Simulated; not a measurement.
# CH7AlAsN: atomisation energy, by script

The task is an atomisation energy, for CH7AlAsN.

Computed with the Python package of the program. Level of theory: CAM-B3LYP/def2-SVPD.

### Step 1. Starting point

Bond lengths: C1–N2 1.283 Å, N2–Al3 1.903 Å, Al3–As4 2.445 Å, C1–H5 1.084 Å, C1–H6 1.087 Å, Al3–H7 1.597 Å, Al3–H8 1.597 Å, As4–H9 1.564 Å, As4–H10 1.564 Å, As4–H11 1.564 Å. Angles (14 of 16 angles, heavy atoms first): C1–N2–Al3 122.3°, N2–Al3–As4 109.3°, N2–C1–H5 119.7°, N2–C1–H6 121.3°, N2–Al3–H7 109.4°, N2–Al3–H8 109.5°, As4–Al3–H7 109.4°, As4–Al3–H8 109.5°, Al3–As4–H9 108.7°, Al3–As4–H10 109.1°, Al3–As4–H11 109.1°, H5–C1–H6 119.1°, H7–Al3–H8 109.6°, H9–As4–H10 109.9°.

No structure file is read: the coordinates are typed or built in the script.

### Step 2. The code

Input file tae_ch7alasn.py:

```python
'''Atomisation energy of CH7AlAsN at the given geometry.'''

from collections import Counter
from dataclasses import dataclass

import dft as az


@dataclass
class Options:
    basis: str = 'def2-SVPD'
    xc: str = 'cam_b3lyp'


cfg = Options()


def energy_of(molecule, charge=0, unpaired=0):
    calc = (
        molecule.calculation()
        .basis(gaussian=cfg.basis)
        .functional(cfg.xc)
    )
    if charge:
        calc = calc.charge(charge)
    if unpaired:
        calc = calc.spin('collinear', total=unpaired)
    report = calc.run().report
    if report['published_state_doubts']:
        print('  doubts:', report['published_state_doubts'])
    return report['free_energy_ev']

GEOMETRY = '''
C    -1.51570    1.55410    0.49990
N    -1.61850    0.61890   -0.37290
Al   -0.60400   -0.98800   -0.26410
As    1.77930   -0.44420   -0.29360
H    -2.11400    2.45230    0.39660
H    -0.83750    1.46560    1.34420
H    -0.95700   -1.74780    1.09540
H    -0.95350   -1.92490   -1.50900
H     1.95710    1.05560    0.11160
H     2.52550   -1.36420    0.72710
H     2.33850   -0.67730   -1.73510
'''

mol = az.Crystal.molecule()
for line in GEOMETRY.strip().splitlines():
    symbol, *xyz = line.split()
    mol = mol.atom(symbol, [float(v) for v in xyz])

# Hund ground states
unpaired = {'C': 2, 'N': 3, 'Al': 1, 'As': 3, 'H': 1}
counts = Counter(site.symbol for site in mol.cartesian_sites)
atom_energy = {s: energy_of(az.Crystal.molecule().atom(s, (0, 0, 0)), 0, unpaired[s]) for s in counts}
whole = energy_of(mol, 0, 0)
for s, e in atom_energy.items():
    print(f'{s:2s} x{counts[s]}  {e:14.5f} eV')
print(f'CH7AlAsN: {whole:.5f} eV')
split = sum(counts[s] * e for s, e in atom_energy.items()) - whole
print(f'atomisation energy (no zero-point term): {96.485332 * split:.1f} kJ/mol, {split / sum(counts.values()):.3f} eV an atom')
```

### Step 3. Running it

Launch:

```sh
> python tae_ch7alasn.py
```

Log:

```text
C  x1     -1028.38616 eV
N  x1     -1483.49618 eV
Al x1     -6592.84521 eV
As x1    -60835.26538 eV
H  x7       -13.54842 eV
CH7AlAsN: -70068.28323 eV
atomisation energy (no zero-point term): 3227.6 kJ/mol, 3.041 eV an atom
```

It took 4.4 s on 1 thread of AMD EPYC 9R45 (Zen 5), shared host; peak memory 0.49 GiB.

Lines on the test bed's own set-up are left out of the output.

### Step 4. Run by run

One row for each of the 6 runs:

```tsv
run	system	unpaired or total moment	energy (eV)	<S²>	SCF cycles	CPU time (s)
1	C	2	-1028.3862	2.00	11	0.08
2	N	3	-1483.4962	3.75	12	0.08
3	Al	1	-6592.8452	0.76	12	0.16
4	As	3	-60835.2654	3.75	13	0.28
5	H	1	-13.5484	0.75	8	0.04
6	CH7AlAsN	not set	-70068.2832	0.00	20	3.4
```

Totals carry meaning only in balanced differences at one level of theory.

### Step 5. Outcome

| quantity | value |
| --- | --- |
| atomisation energy, no zero point | 3227.6 kJ/mol |
| runs compared | 6 |

**Reading.** Zero-point motion and spin-orbit terms of the atoms are left out, and both would lower it. 3227.6 kJ/mol from the electronic energies, without the zero-point term. The geometry is a force-field or estimated start, not a minimum of this method, and the basis set is short of its limit. All parts are taken at fixed geometry, without zero-point energy.
